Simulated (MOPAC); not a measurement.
# C2H6GeN (SMILES C=C[N][GeH3]): PM3 (COSMO acetone)

What is the adiabatic ionisation energy of C2H6GeN at PM3 (COSMO acetone)? 

The results are computed with MOPAC 23.2.5.

2 further runs of the same task are left out: 1 that didn't finish, 1 set aside as unsound or not needed.

### Step 1. The system as given

C2H6GeN: 10 atoms, total charge 0, spin state doublet. As SMILES, `C=C[N][GeH3]`. The shape comes from GFN2-xTB, which is rough for such elements, and wasn't checked as a minimum. The run starts from this shape.

Bond lengths: C1–C2 1.373 Å, C2–N3 1.305 Å, N3–Ge4 1.786 Å, C1–H5 1.075 Å, C1–H6 1.074 Å, C2–H7 1.096 Å, Ge4–H8 1.495 Å, Ge4–H9 1.493 Å, Ge4–H10 1.507 Å. Some angles: C1–C2–N3 121.6°, C2–N3–Ge4 133.1°, C1–C2–H7 117.3°, N3–C2–H7 121.0°, C2–C1–H5 120.1°, C2–C1–H6 121.4°, N3–Ge4–H8 105.3°, N3–Ge4–H9 105.3°, N3–Ge4–H10 117.0°, H5–C1–H6 118.5°.

### Step 2. A structure relaxation at PM3 (COSMO acetone)

File mol.xyz:

```xyz
10
C2H6GeN, PM3
C     -0.594420     2.100650     0.054850
C      0.141600     0.943770     0.134090
N     -0.385260    -0.222080    -0.124140
Ge     0.269110    -1.883790    -0.119700
H     -1.631740     2.062240    -0.226000
H     -0.156860     3.058230     0.269250
H      1.193640     1.035670     0.425810
H      0.036050    -2.403740    -1.501340
H     -0.592010    -2.644670     0.834270
H      1.719900    -2.046280     0.252900
```

File mol.mop:

```
DOUBLET SHIFT=5 GNORM=0.05 CYCLES=200 ITRY=50 EPS=20.5 EF UHF PM3 AUX(PRECISION=6) T=10M THREADS=1
C2H6GeN, PM3

C    0.000000  1    0.000000  1    0.000000  1     0   0   0
C    1.373454  1    0.000000  1    0.000000  1     1   0   0
N    1.305171  1  121.645572  1    0.000000  1     2   1   0
Ge   1.785917  1  133.057452  1  179.914602  1     3   2   1
H    1.075353  1  120.126980  1  359.969333  1     1   2   3
H    1.074423  1  121.396560  1  179.938935  1     1   2   3
H    1.095598  1  117.341435  1  180.116581  1     2   1   3
H    1.494521  1  105.323657  1  237.734259  1     4   3   2
H    1.493494  1  105.328714  1  122.726372  1     4   3   2
H    1.506660  1  116.986494  1    0.187699  1     4   3   2
```

The run is started by

```console
$ obabel mol.xyz -omopin -xk "DOUBLET SHIFT=5 GNORM=0.05 CYCLES=200 ITRY=50 EPS=20.5 EF UHF PM3 AUX(PRECISION=6) T=10M THREADS=1" -O mol.mop
$ mopac mol.mop
```

mol.out:

```text
MOPAC v23.2.5
PM3 CALCULATION RESULTS

 *  PM3        - The PM3 Hamiltonian to be used
 *  DOUBLET    - SPIN STATE DEFINED AS A DOUBLET
 *  UHF        - UNRESTRICTED HARTREE-FOCK CALCULATION
 *  EPS=20.5   - USE COSMO IMPLICIT SOLVATION MODEL
 *  EF         - USE EF ROUTINE FOR MINIMUM SEARCH
 *  THREADS=1  - MULTI-THREADING NOT USED
 *  CYCLES=    - DO A MAXIMUM OF 200 STEPS
 *  GNORM      - EXIT WHEN GRADIENT NORM DROPS BELOW 0.050
 *  SHIFT      - A DAMPING FACTOR OF    5.00 DEFINED
 *  ITRY=      - DO A MAXIMUM OF    50 ITERATIONS FOR SCF
 *  AUX        - OUTPUT AUXILIARY INFORMATION
DOUBLET SHIFT=5 GNORM=0.05 CYCLES=200 ITRY=50 EPS=20.5 EF UHF PM3 AUX(PRECISION=6) T=10M THREADS=1
 C2H6GeN, PM3

  ATOM    CHEMICAL      BOND LENGTH      BOND ANGLE     TWIST ANGLE
 NUMBER    SYMBOL       (ANGSTROMS)      (DEGREES)       (DEGREES)
   (I)                     NA:I           NB:NA:I       NC:NB:NA:I       NA    NB    NC
     1       C          0.00000000  *    0.0000000  *    0.0000000  *     0     0     0
     2       C          1.37345400  *    0.0000000  *    0.0000000  *     1     0     0
     3       N          1.30517100  *  121.6455720  *    0.0000000  *     2     1     0
     4      Ge          1.78591700  *  133.0574520  *  179.9146020  *     3     2     1
     5       H          1.07535300  *  120.1269800  *   -0.0306670  *     1     2     3
     6       H          1.07442300  *  121.3965600  *  179.9389350  *     1     2     3
     7       H          1.09559800  *  117.3414350  * -179.8834190  *     2     1     3
     8       H          1.49452100  *  105.3236570  * -122.2657410  *     4     3     2
     9       H          1.49349400  *  105.3287140  *  122.7263720  *     4     3     2
    10       H          1.50666000  *  116.9864940  *    0.1876990  *     4     3     2

          CARTESIAN COORDINATES

    NO.       ATOM           X           Y           Z

     1         C          0.0000      0.0000      0.0000
     2         C          1.3735      0.0000      0.0000
     3         N          2.0582      1.1111      0.0000
     4        Ge          3.8088      1.4645      0.0019
     5         H         -0.5397      0.9301      0.0005
     6         H         -0.5597     -0.9171     -0.0010
     7         H          1.8767     -0.9732     -0.0020
     8         H          4.0422      2.2978      1.2204
     9         H          4.0433      2.3049     -1.2101
    10         H          4.7447      0.2837     -0.0003

           Empirical Formula: C2 H6 N Ge  =    10 atoms

      MOLECULAR POINT GROUP   :   Cs

 DOUBLET STATE CALCULATION

          UHF CALCULATION, NO. OF ALPHA ELECTRONS =   12
                           NO. OF BETA  ELECTRONS =   11

          Geometry optimization using EF

          DIAGONAL MATRIX USED AS START HESSIAN

 CYCLE:     1 TIME:   0.004 TIME LEFT: 10.00M  GRAD.:    72.543 HEAT:  59.18594
 CYCLE:     2 TIME:   0.004 TIME LEFT: 10.00M  GRAD.:    57.207 HEAT:  58.20203
 CYCLE:     3 TIME:   0.004 TIME LEFT: 10.00M  GRAD.:    52.441 HEAT:  57.69428
 CYCLE:     4 TIME:   0.000 TIME LEFT: 10.00M  GRAD.:    48.401 HEAT:  57.40054
 CYCLE:     5 TIME:   0.004 TIME LEFT: 10.00M  GRAD.:    42.426 HEAT:  57.16085
 CYCLE:     6 TIME:   0.004 TIME LEFT: 10.00M  GRAD.:    37.246 HEAT:  56.94816
 CYCLE:     7 TIME:   0.000 TIME LEFT: 10.00M  GRAD.:    32.223 HEAT:  56.74252
 CYCLE:     8 TIME:   0.004 TIME LEFT: 10.00M  GRAD.:    27.478 HEAT:  56.52028
 CYCLE:     9 TIME:   0.004 TIME LEFT: 10.00M  GRAD.:    23.942 HEAT:  56.48069
 CYCLE:    10 TIME:   0.000 TIME LEFT: 10.00M  GRAD.:    20.344 HEAT:  56.25941
 CYCLE:    11 TIME:   0.004 TIME LEFT: 10.00M  GRAD.:    18.822 HEAT:  56.10450
 CYCLE:    12 TIME:   0.000 TIME LEFT: 10.00M  GRAD.:    16.359 HEAT:  55.84630
 CYCLE:    13 TIME:   0.004 TIME LEFT: 10.00M  GRAD.:    15.709 HEAT:  55.65752
 CYCLE:    14 TIME:   0.004 TIME LEFT: 10.00M  GRAD.:    18.952 HEAT:  55.16267
 CYCLE:    15 TIME:   0.000 TIME LEFT: 10.00M  GRAD.:    19.679 HEAT:  54.81933
 CYCLE:    16 TIME:   0.004 TIME LEFT: 10.00M  GRAD.:    17.259 HEAT:  54.25476
 CYCLE:    17 TIME:   0.000 TIME LEFT: 10.00M  GRAD.:    14.042 HEAT:  54.16967
 CYCLE:    18 TIME:   0.004 TIME LEFT: 10.00M  GRAD.:    14.925 HEAT:  54.00273
 CYCLE:    19 TIME:   0.004 TIME LEFT: 10.00M  GRAD.:     6.792 HEAT:  53.89821
 CYCLE:    20 TIME:   0.000 TIME LEFT: 10.00M  GRAD.:     6.352 HEAT:  53.85863
 CYCLE:    21 TIME:   0.008 TIME LEFT: 10.00M  GRAD.:     6.742 HEAT:  53.81026
 CYCLE:    22 TIME:   0.000 TIME LEFT: 10.00M  GRAD.:     4.441 HEAT:  53.75028
 CYCLE:    23 TIME:   0.004 TIME LEFT: 10.00M  GRAD.:     4.087 HEAT:  53.73049
 CYCLE:    24 TIME:   0.000 TIME LEFT: 10.00M  GRAD.:     4.736 HEAT:  53.68743
 CYCLE:    25 TIME:   0.004 TIME LEFT: 10.00M  GRAD.:     3.633 HEAT:  53.65879
 CYCLE:    26 TIME:   0.004 TIME LEFT: 10.00M  GRAD.:     3.198 HEAT:  53.62229
 CYCLE:    27 TIME:   0.004 TIME LEFT: 10.00M  GRAD.:     1.862 HEAT:  53.59765
 CYCLE:    28 TIME:   0.000 TIME LEFT: 10.00M  GRAD.:     1.636 HEAT:  53.59464
 CYCLE:    29 TIME:   0.004 TIME LEFT: 10.00M  GRAD.:     1.802 HEAT:  53.58575
 CYCLE:    30 TIME:   0.004 TIME LEFT: 10.00M  GRAD.:     1.603 HEAT:  53.58475
 CYCLE:    31 TIME:   0.000 TIME LEFT: 10.00M  GRAD.:     1.374 HEAT:  53.58502
 CYCLE:    32 TIME:   0.004 TIME LEFT: 10.00M  GRAD.:     1.160 HEAT:  53.58217
 CYCLE:    33 TIME:   0.000 TIME LEFT: 10.00M  GRAD.:     0.866 HEAT:  53.57679
 CYCLE:    34 TIME:   0.004 TIME LEFT: 10.00M  GRAD.:     0.915 HEAT:  53.57599
 CYCLE:    35 TIME:   0.004 TIME LEFT: 10.00M  GRAD.:     0.975 HEAT:  53.57767
 CYCLE:    36 TIME:   0.000 TIME LEFT: 10.00M  GRAD.:     0.710 HEAT:  53.57364
 CYCLE:    37 TIME:   0.004 TIME LEFT: 10.00M  GRAD.:     0.718 HEAT:  53.57345
 CYCLE:    38 TIME:   0.004 TIME LEFT: 10.00M  GRAD.:     0.634 HEAT:  53.57293
 CYCLE:    39 TIME:   0.000 TIME LEFT: 10.00M  GRAD.:     0.603 HEAT:  53.58051
 CYCLE:    40 TIME:   0.004 TIME LEFT: 10.00M  GRAD.:     0.491 HEAT:  53.57284
 CYCLE:    41 TIME:   0.000 TIME LEFT: 10.00M  GRAD.:     0.437 HEAT:  53.57284
 CYCLE:    42 TIME:   0.004 TIME LEFT: 10.00M  GRAD.:     0.433 HEAT:  53.57282
 CYCLE:    43 TIME:   0.004 TIME LEFT: 10.00M  GRAD.:     0.383 HEAT:  53.57298
 CYCLE:    44 TIME:   0.000 TIME LEFT: 10.00M  GRAD.:     0.368 HEAT:  53.57335
 CYCLE:    45 TIME:   0.004 TIME LEFT: 10.00M  GRAD.:     0.265 HEAT:  53.57599
 CYCLE:    46 TIME:   0.000 TIME LEFT: 10.00M  GRAD.:     0.353 HEAT:  53.57554
 CYCLE:    47 TIME:   0.004 TIME LEFT: 10.00M  GRAD.:     0.063 HEAT:  53.57569
 CYCLE:    48 TIME:   0.000 TIME LEFT: 10.00M  GRAD.:     0.052 HEAT:  53.57580
 CYCLE:    49 TIME:   0.004 TIME LEFT: 10.00M  GRAD.:     0.049 HEAT:  53.57585

     GRADIENT =  0.04923 IS LESS THAN CUTOFF =  0.05000

 -------------------------------------------------------------------------------
 DOUBLET SHIFT=5 GNORM=0.05 CYCLES=200 ITRY=50 EPS=20.5 EF UHF PM3 AUX(PRECISION=6) T=10M THREADS=1
 C2H6GeN, PM3

     GEOMETRY OPTIMISED USING EIGENVECTOR FOLLOWING (EF).
     SCF FIELD WAS ACHIEVED

                              PM3 CALCULATION

          FINAL HEAT OF FORMATION =         53.57585 KCAL/MOL =     224.16135 KJ/MOL
          VAN DER WAALS AREA      =        126.06 SQUARE ANGSTROMS

          DIELECTRIC ENERGY       =         -0.15767 EV
          COSMO AREA              =        126.06 SQUARE ANGSTROMS
          COSMO VOLUME            =        114.57 CUBIC ANGSTROMS

          GRADIENT NORM           =          0.04923          =       0.01557 PER ATOM
          IONIZATION POTENTIAL    =          9.704422 EV
          ALPHA SOMO LUMO (EV)    =         -9.704 -0.067
          BETA  SOMO LUMO (EV)    =         -9.918 -0.667
          NO. OF ALPHA ELECTRONS  =         12
          NO. OF BETA  ELECTRONS  =         11
          MOLECULAR WEIGHT        =        116.6661         POINT GROUP:  Cs

          MOLECULAR DIMENSIONS (Angstroms)

            Atom       Atom       Distance
            H     8    H     6     5.83310
            H     5    H    10     3.61435
            H     9    H     6     2.30791

          SCF CALCULATIONS        =         52

          WALL-CLOCK TIME         =      0.129 SECONDS
          COMPUTATION TIME        =      0.125 SECONDS

  ATOM    CHEMICAL      BOND LENGTH      BOND ANGLE     TWIST ANGLE
 NUMBER    SYMBOL       (ANGSTROMS)      (DEGREES)       (DEGREES)
   (I)                     NA:I           NB:NA:I       NC:NB:NA:I       NA    NB    NC
     1       C         -0.25020581  *   -0.5419142  *   -0.3991703  *     0     0     0
     2       C          1.40526068  *   72.2922046  *   70.2217209  *     1     0     0
     3       N          1.32009489  *  119.8528425  *  -41.8666434  *     2     1     0
     4      Ge          1.85978638  *  115.9025663  * -179.8804125  *     3     2     1
     5       H          1.08540057  *  123.3340629  *   -0.0825402  *     1     2     3
     6       H          1.08493121  *  120.6949258  *  179.9233101  *     1     2     3
     7       H          1.10304192  *  119.1574036  * -179.9979699  *     2     1     3
     8       H          1.51322475  *  109.2876830  * -124.0589782  *     4     3     2
     9       H          1.51337880  *  109.4126654  *  118.5225832  *     4     3     2
    10       H          1.51147494  *  114.5119586  *   -2.7592630  *     4     3     2

                             CARTESIAN COORDINATES

   1    C       -0.250205807    -0.541914218    -0.399170294
   2    C        1.155054871    -0.541914218    -0.399170294
   3    N        1.812163873     0.603012972    -0.399170294
   4   Ge        3.667528631     0.474892768    -0.402662065
   5    H       -0.846654711     0.364916191    -0.397863915
   6    H       -0.804027136    -1.474843002    -0.400419012
   7    H        1.692468534    -1.505183664    -0.399204424
   8    H        4.223424751     1.237237393     0.780409919
   9    H        4.214017604     1.121487637    -1.657086339
  10    H        4.198609640    -0.938769961    -0.338887899

           Empirical Formula: C2 H6 N Ge  =    10 atoms

      MOLECULAR POINT GROUP   :   Cs

          ALPHA EIGENVALUES
 -33.77801 -25.70883 -18.82418 -17.23312 -15.46138 -14.88162 -13.71927 -13.26385
 -12.04191 -11.82451 -10.28922  -9.70442  -0.06658   0.28289   0.37460   1.18407
   2.95558   3.27463   3.80855   4.32159   5.16743   6.04901

           BETA EIGENVALUES
 -33.56258 -24.97456 -18.71393 -17.08494 -15.27973 -14.66539 -13.07168 -13.02889
 -11.97576 -11.20249  -9.91762  -0.66747   0.11008   0.42751   0.66502   2.11699
   3.07373   3.30683   4.11922   4.55263   5.35393   6.06826

              NET ATOMIC CHARGES AND DIPOLE CONTRIBUTIONS

  ATOM NO.   TYPE          CHARGE      No. of ELECS.   s-Pop       p-Pop
    1          C          -0.133589        4.1336     1.21011     2.92348
    2          C          -0.040708        4.0407     1.20436     2.83635
    3          N          -0.291670        5.2917     1.66886     3.62281
    4         Ge           0.373363        3.6266     0.70171     2.92492
    5          H           0.092811        0.9072     0.90719
    6          H           0.090591        0.9094     0.90941
    7          H           0.107627        0.8924     0.89237
    8          H          -0.060578        1.0606     1.06058
    9          H          -0.059973        1.0600     1.05997
   10          H          -0.077873        1.0779     1.07787
 DIPOLE           X         Y         Z       TOTAL
 POINT-CHG.     0.107    -1.129    -0.010     1.134
 HYBRID         0.337    -0.985    -0.001     1.041
 SUM            0.445    -2.113    -0.011     2.160

          ATOMIC ORBITAL ELECTRON POPULATIONS

     Atom    s        px        py        pz
    1  C   1.21011   0.95030   1.01911   0.95407
    2  C   1.20436   0.94908   0.95101   0.93626
    3  N   1.66886   1.17896   1.33722   1.10663
    4 Ge   0.70171   0.85964   1.02660   1.03868
    5  H   0.90719
    6  H   0.90941
    7  H   0.89237
    8  H   1.06058
    9  H   1.05997
   10  H   1.07787

                    (SZ)    =    0.500000
                    (S**2)  =    0.894204

          ATOMIC ORBITAL SPIN POPULATIONS

    Atom   Total    s     px     py     pz
         Atomic
    1  C  0.9675  0.060  0.066  0.070  0.772
    2  C -0.4613 -0.035 -0.055 -0.031 -0.340
    3  N  0.6198  0.004  0.042  0.025  0.548
    4 Ge -0.1406 -0.020 -0.046 -0.024 -0.051
    5  H -0.0638 -0.064
    6  H -0.0648 -0.065
    7  H  0.0292  0.029
    8  H  0.0489  0.049
    9  H  0.0536  0.054
   10  H  0.0115  0.012

 *                    *
 * JOB ENDED NORMALLY *
 *                    *

 TOTAL JOB TIME:             0.13 SECONDS

 == MOPAC DONE ==
```

Wall time 0.16 s (1 thread of Intel Xeon 6975P-C (Granite Rapids), shared host).

Step by step:

```
step  energy from the first frame kept (eV)
   0                                 0.0000
   2                                -0.0647
   4                                -0.0878
   6                                -0.1060
   8                                -0.1173
  10                                -0.1336
  12                                -0.1530
  14                                -0.1894
  16                                -0.2175
  18                                -0.2293
  20                                -0.2331
  22                                -0.2366
  24                                -0.2397
  26                                -0.2423
  28                                -0.2428
  30                                -0.2429
  32                                -0.2432
  34                                -0.2432
  36                                -0.2434
  38                                -0.2431
  40                                -0.2434
  42                                -0.2434
  44                                -0.2433
  46                                -0.2433
  48                                -0.2433
```

After the run. Bond lengths: C1–C2 1.405 Å, C2–N3 1.320 Å, N3–Ge4 1.860 Å, C1–H5 1.085 Å, C1–H6 1.085 Å, C2–H7 1.103 Å, Ge4–H8 1.513 Å, Ge4–H9 1.513 Å, Ge4–H10 1.511 Å. Some angles: C1–C2–N3 119.9°, C2–N3–Ge4 115.9°, C1–C2–H7 119.2°, N3–C2–H7 121.0°, C2–C1–H5 123.3°, C2–C1–H6 120.7°, N3–Ge4–H8 109.3°, N3–Ge4–H9 109.4°, N3–Ge4–H10 114.5°, H5–C1–H6 116.0°.

(Continued in part 2 of 2.)
